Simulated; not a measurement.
# GaN (F-43m): how far a G0W0 gap depends on its settings, part 2 of 2

unnamed code, plane waves. Earlier steps stand in the parts before.

**4. From HSE06, 90 empty bands, 60 eV**

Contents of input.yaml:

```yaml
crystal:
  lattice:
    - [0.0, 2.2489525415, 2.2489525415]
    - [2.2489525415, 0.0, 2.2489525415]
    - [2.2489525415, 2.2489525415, 0.0]
  atoms:
    - { symbol: Ga, position: [0.0, 0.0, 0.0] }
    - { symbol: "N", position: [0.25, 0.25, 0.25] }
kpoints:
  mp_grid: { grid: [4, 4, 4] }
hamiltonian:
  xc: hse06
scf:
  occupations: { method: fixed }
gw:
  n_empty_bands: 90
  ecut_chi: 60
  qp_bands: [v1, c1]
  qp_kpoints: band_edges
  screening: { model: contour_deformation }
```

Run with:

```console
$ dft run input.yaml --threads 4 --pin off --max-ram 3686MiB --backend cpu --events-out ev --progress --plain --runs-dir out
```

The program printed:

```text
Warning: RAYON_NUM_THREADS=4 ignored (pool sized by the plan → 4); use --threads N
Engine: dft, aarch64-unknown-linux-gnu
Pseudopotentials: kind: paw
Pseudopotential: Ga, paw, valence charge 13, recommended cutoff 420 eV (normal), Ga.paw
Pseudopotential: N, paw, valence charge 5, recommended cutoff 420 eV (normal), N.paw
Functional definition: HSE06
  parameter a = 0.25
  parameter omega = 0.11/bohr
  exchange = pbe_x - a*pbe_x_sr(omega) + a*exact_x_sr(omega)
  correlation = pbe_c
davidson cushion auto → on  (no smearing: the cushion is to keep the highest requested band from converging to the state above it; pin scf.eigensolver.cushion to override)
Crystal: 2 atoms, lattice volume = 22.749 Å³
Basis set: ecut = 420 eV, 459 PW (Γ)
Bands: 13, of which v1, the nominal top of the filled ones, is band 9 counted from 1 (8 counted from 0)
Symmetry: 24 space group operations
Space group: F-43m (ITA 216), of the structure as read, at distance tolerance 2.8e-5 Å
k-points: 8 of 64 (time reversal used)
Non-local potential: Ga, projectors of the file, l = 0: 2, l = 1: 2, l = 2: 3, l = 3: 1
Non-local potential: N, projectors of the file, l = 0: 2, l = 1: 2, l = 2: 1
PAW form: soft (Blöchl's): semilocal exchange-correlation on the pseudo side does not see the compensation charge
PAW frozen core: Ga, regenerated for the run's functional, and the local potential with it (the file was generated under x = pbe(κ = 0.804, μ = 0.2195149727645171), c = pbe(β = 0.06672455060314922))
PAW frozen core: N, regenerated for the run's functional, and the local potential with it (the file was generated under x = pbe(κ = 0.804, μ = 0.2195149727645171), c = pbe(β = 0.06672455060314922))
PAW one-centre angular grid: Ga, 590 points (default); XC on 64 Gauss nodes
PAW one-centre angular grid: N, 110 points (default); XC on 64 Gauss nodes
Initial density: superposition of atomic densities (neutral atoms: chi_scale 0, normalization atom), corrected by the library's trained network
Initial wavefunctions: pseudopotential atomic-orbital guess
Functional: x = pbe(κ = 0.804, μ = 0.2195149727645171), c = pbe(β = 0.06672455060314922), warm-up for x = pbe(κ = 0.804, μ = 0.2195149727645171) + 0.25 (exact − pbe) at short range (hse, ω = 0.20786987370883472 Å⁻¹), c = pbe(β = 0.06672455060314922); HSE06 as pw.x's `hse` composes it (authors' and Libxc's form: `xc: wpbeh`)
SCF iter   1: F=—  HF=-4167.834207 eV  |F-HF|=—  |Δ(HF+E_count)|=         —  Δρ=2.82e-3  dr2=1.82e-3  ethr=1.77e-3  ⟨swp⟩=6.1  Hψ=481  notcnv=0
preconditioner: auto → none  [insulator: Δε(μ)=1.753 eV  Ē_g=18.814 eV  n_scr=8 (ndim 8)  ℏωp=33.0 eV  f_vac=0.001]
SCF iter   2: F=—  HF=-4167.834160 eV  |F-HF|=—  |Δ(HF+E_count)|=   4.71e-5  Δρ=1.68e-3  dr2=4.34e-4  ethr=1.01e-5  ⟨swp⟩=4.0  Hψ=324  notcnv=0
iter 3 solved again at ethr=1.31e-7 eV; its pass at ethr=2.41e-6 eV (dr2=2.36e-5 eV) is discarded
SCF iter   3: F=-4167.834118 eV  HF=-4167.834082 eV  |F-HF|=3.53e-5  |Δ(HF+E_count)|=   7.75e-5  Δρ=4.91e-4  dr2=2.35e-5  ethr=1.31e-7  ⟨swp⟩=2.4  Hψ=508  notcnv=0
SCF 1 stopped early in 3 iterations: F = -4167.834118 eV  dr2 = 2.35e-5
Initial density: handed on by an earlier stage of this run
Initial wavefunctions: those handed on with the density
Functional: x = pbe(κ = 0.804, μ = 0.2195149727645171) + 0.25 (exact − pbe) at short range (hse, ω = 0.20786987370883472 Å⁻¹), c = pbe(β = 0.06672455060314922); HSE06 as pw.x's `hse` composes it (authors' and Libxc's form: `xc: wpbeh`)
Exchange kernel: α = 0.2500, screened, ω = 0.2079 Å⁻¹, Wigner–Seitz truncation, v(0) = 971.4135 eV·Å³, q-mesh 4×4×4, nearest image of the exchange supercell L = 12.72 Å, pair-density grid 15×15×15, without the augmentation charges, whose exchange is taken in its separable form by FFT convolution over the k-point mesh (sized by the pseudopotential files, 18×18×18 at the most), smooth part of the exact exchange by density-matrix convolution
Frozen-core exchange: fock
SCF iter   1: F=—  HF=-4168.345248 eV  |F-HF|=—  |Δ(HF+E_count)|=         —  Δρ=1.79e-2  dr2=2.90e-2  ethr=1.30e-6  ⟨swp⟩=5.6  Hψ=543  notcnv=0
preconditioner: auto → none  [insulator: Δε(μ)=2.999 eV  Ē_g=22.030 eV  n_scr=8 (ndim 8)  ℏωp=33.0 eV  f_vac=0.002]
SCF iter   2: F=—  HF=-4168.331197 eV  |F-HF|=—  |Δ(HF+E_count)|=   1.41e-2  Δρ=4.38e-3  dr2=3.01e-3  ethr=1.30e-6  ⟨swp⟩=4.0  Hψ=446  notcnv=0
SCF iter   3: F=—  HF=-4168.338529 eV  |F-HF|=—  |Δ(HF+E_count)|=   7.33e-3  Δρ=4.34e-3  dr2=1.58e-3  ethr=1.30e-6  ⟨swp⟩=4.0  Hψ=433  notcnv=0
SCF iter   4: F=—  HF=-4168.338284 eV  |F-HF|=—  |Δ(HF+E_count)|=   2.45e-4  Δρ=1.47e-3  dr2=1.69e-4  ethr=1.30e-6  ⟨swp⟩=3.0  Hψ=307  notcnv=0
SCF iter   5: F=—  HF=-4168.338417 eV  |F-HF|=—  |Δ(HF+E_count)|=   1.33e-4  Δρ=4.22e-4  dr2=2.46e-5  ethr=8.93e-7  ⟨swp⟩=2.5  Hψ=248  notcnv=0
SCF iter   6: F=-4168.338405 eV  HF=-4168.338409 eV  |F-HF|=4.75e-6  |Δ(HF+E_count)|=   7.55e-6  Δρ=1.48e-4  dr2=6.54e-6  ethr=1.31e-7  ⟨swp⟩=3.0  Hψ=335  notcnv=0
SCF 2 stopped early in 6 iterations: F = -4168.338405 eV  dr2 = 6.54e-6
hybrid outer 1: dexx = +8.406e-3 eV, tail = 3.71e-5 eV
Exchange kernel: α = 0.2500, screened, ω = 0.2079 Å⁻¹, Wigner–Seitz truncation, v(0) = 971.4135 eV·Å³, q-mesh 4×4×4, nearest image of the exchange supercell L = 12.72 Å, pair-density grid 15×15×15, without the augmentation charges, whose exchange is taken in its separable form by FFT convolution over the k-point mesh (sized by the pseudopotential files, 18×18×18 at the most), smooth part of the exact exchange by density-matrix convolution
Frozen-core exchange: fock
SCF iter   1: F=—  HF=-4168.338146 eV  |F-HF|=—  |Δ(HF+E_count)|=         —  Δρ=6.50e-5  dr2=1.24e-6  ethr=1.03e-6  ⟨swp⟩=2.8  Hψ=255  notcnv=0
preconditioner: auto → none  [insulator: Δε(μ)=3.034 eV  Ē_g=21.855 eV  n_scr=8 (ndim 8)  ℏωp=33.0 eV  f_vac=0.002]
iter 2 solved again at ethr=1.74e-10 eV; its pass at ethr=5.22e-9 eV (dr2=3.13e-8 eV) is discarded
SCF iter   2: F=-4168.338147 eV  HF=-4168.338147 eV  |F-HF|=2.26e-8  |Δ(HF+E_count)|=   4.27e-7  Δρ=1.91e-5  dr2=8.74e-8  ethr=1.74e-10  ⟨swp⟩=2.4  Hψ=628  notcnv=0
SCF 3 converged in 2 iterations: F = -4168.338147 eV  dr2 = 8.74e-8
hybrid outer 2: dexx = +4.135e-7 eV, tail = 2.83e-7 eV, Δε = 4.49e-3 eV (about 5.11e-4 eV left of the loop's levels)
NSCF: frozen V_eff on 8 k-points
Exchange-term sweep: 0 of 8 (spin, k) points
Exchange-term sweep: 1 of 8 (spin, k) points
Exchange-term sweep: 2 of 8 (spin, k) points
Exchange-term sweep: 3 of 8 (spin, k) points
Exchange-term sweep: 4 of 8 (spin, k) points
Exchange-term sweep: 5 of 8 (spin, k) points
Exchange-term sweep: 6 of 8 (spin, k) points
Exchange-term sweep: 7 of 8 (spin, k) points
Exchange-term sweep: 8 of 8 (spin, k) points
G₀W₀ screening: q 1/8
G₀W₀ screening: q 2/8 (q-point 5)
G₀W₀ screening: q 3/8 (q-point 6)
G₀W₀ screening: q 4/8 (q-point 2)
G₀W₀ screening: q 5/8 (q-point 4)
G₀W₀ screening: q 6/8 (q-point 8)
G₀W₀ screening: q 7/8 (q-point 3)
G₀W₀ screening: q 8/8 (q-point 7)
G₀W₀ self-energy: k 1/4
G₀W₀ self-energy: k 2/4
G₀W₀ self-energy: k 3/4
G₀W₀ self-energy: k 4/4
NSCF: frozen V_eff on 1 k-points
hybrid SCF converged: 2 outer / 8 inner (+3 warm-up), last move |dexx| = 4.14e-7 eV, tail = 2.83e-7 eV
Stability not checked: this state was not tested for a lower state beside it, because the functional holds exact exchange (a hybrid, or Hartree-Fock), whose exchange loop this test does not read (fock_operator; see scf.lower_state_search)
Free energy (F): -4168.338147 eV
Frozen-core exchange: fock
Harris-Foulkes:  -4168.338147 eV  (|F-HF|=2.26e-8)
Internal energy: -4168.338147 eV  (E = F + TS)
E sigma→0 (E₀):  -4168.338147 eV
Fermi energy:    8.932319 eV
--- Per-component energies (eV) ---
  E_band       = -45.005606
  E_kinetic    = 247.079305
  E_local      = -1949.029882  (includes V_loc(G=0)·N_el)
  E_nonlocal   = 474.823946
  E_hartree    = 900.814021
  E_xc         = -103.592136
  E_vxc        = -107.183278  (∫ρ·V_xc dr)
  E_exx        = -62.035414  (= α·E_x^exact, valence–valence)
  E_paw        = -2085.842981  (= ΣΔE_a)
  E_vpaw       = -388.252889  (= ΣTr[D̂ρ^β])
  E_aug_tail   = 0.000125  (compensation charges beyond the density's cutoff)
  E_ewald      = -1590.645230
  E_core_change = 0.090099  (= ΣΔE_core)
  E_smearing   = -0.000000  (= −TS)
  E_closure    = -0.000000  (closes the sum)
  Σ components = -4168.338147   (vs F -4168.338147, Δ=9.09e-13)
--- Band table (eV; the first three rows and the last of 8) ---
  k-point 0: bands = ["-8.5426", "-6.7802", "-6.7802", "-6.7802", "-6.4618", "-6.4618", "8.9323", "8.9323", "8.9323", "11.9670", "20.8805"]
  k-point 1: bands = ["-8.1360", "-6.7216", "-6.7216", "-6.4585", "-6.4585", "-6.2080", "4.8001", "8.3723", "8.3723", "14.4331", "19.3701"]
  k-point 2: bands = ["-7.9875", "-6.6930", "-6.6930", "-6.4226", "-6.4226", "-4.7365", "1.3535", "7.8875", "7.8875", "15.0582", "19.3773"]
  k-point 7: bands = ["-7.8976", "-6.6185", "-6.6179", "-6.4699", "-6.4506", "-3.9029", "2.8736", "4.8934", "5.0553", "16.4533", "19.2978"]
  guard bands above this table: 2 of the run's 13 bands. The solve was not asked for them (output.publish_guard_bands: true or output.eigenvalues: true publishes all)
--- G₀W₀: contour deformation, 6 samples at zero and on the imaginary axis and 2 off it, 64 q-points, 90 empty bands' worth ---
  eigenvalues of the whole cell's RPA ε∞ on this k-mesh (on a slab, of 1 + 4πα/V) = 5.7701, 5.7701, 5.7701; static W/v taken at q = 0 is 0.173308
  bands read: the sum over 99 bands ends inside a degenerate multiplet in 1 slot, whose members it reads at an even weight; the widest, k=3: bands 99 to 100 (counted from 1) at 1/2 each
  gw.qp_kpoints: band_edges: 4 of 8 stored k-points solved, in 1 pass; an edge of the gap read off the rows below is read off those points alone
    valence top: of the k-points left out ik 5 came nearest to being solved in a further pass, in band 9 (counted from 1, as in the quasiparticle table): it holds the edge there only if its correction is more favourable than any solved in that band by at least 1.105 eV; those differ by 0.143 eV
    conduction bottom: of the k-points left out ik 3 came nearest to being solved in a further pass, in band 10 (counted from 1, as in the quasiparticle table): it holds the edge there only if its correction is more favourable than any solved in that band by at least 2.566 eV; those differ by 0.422 eV
    ik  band        ε_KS         Σx   Σc(E_QP)       V_xc       Z   E_QP_lin       E_QP  E_QP is
     0     9      8.9323   -23.8553     3.2419   -20.8290  0.7998     9.1475     9.1479  root
     0    10     11.9670   -10.5715    -3.9637   -14.8863  0.8275    12.3193    12.3181  root
     1     9      8.3723   -23.2873     3.2941   -20.1779  0.7983     8.5566     8.5570  root
     1    10     14.4331   -10.2295    -4.2216   -14.9024  0.8212    14.8866    14.8844  root
     2     9      7.8875   -22.8477     3.3655   -19.6494  0.7964     8.0544     8.0548  root
     2    10     15.0582    -9.4903    -4.4125   -14.2924  0.8301    15.4493    15.4477  root
     6     9      6.0075   -21.2766     3.5826   -17.7670  0.7878     6.0804     6.0805  root
     6    10     13.3790    -8.0221    -4.0445   -12.0954  0.8370    13.4078    13.4078  root
```

Wall time 16 s (4 threads of Arm Neoverse N1, shared host); peak memory 0.47 GiB.

With 90 empty bands and 60 eV for the screening, the 4×4×4 mesh shows 3.03 eV for HSE06 and 3.17 eV for the quasiparticles (+0.14 eV). The renormalisation factors Z of the two edge bands lie between 0.79 and 0.84.

**5. All runs side by side**

The summary covers parts 1 to 2.

| start | potentials | frequencies | empty bands | cutoff (eV) | mesh | Kohn-Sham gap (eV) | G0W0 gap (eV) |
| --- | --- | --- | --- | --- | --- | --- | --- |
| HSE06 | PAW | full | 25 | 100 | 4×4×4 | 3.03 | 3.38 |
| HSE06 | PAW | full | 90 | 60 | 4×4×4 | 3.03 | 3.17 |

Gaps are those on each run's own mesh. Runs that failed or were set aside have no row.

**Reading.** Over the runs in the table the G0W0 gap on the mesh spans 3.17 to 3.38 eV, and the shift from the starting levels +0.14 to +0.34 eV; where more than one setting differs between two runs, no single one explains their difference. The G0W0 figures hold for the stated bands, cutoff and mesh and aren't extrapolated.
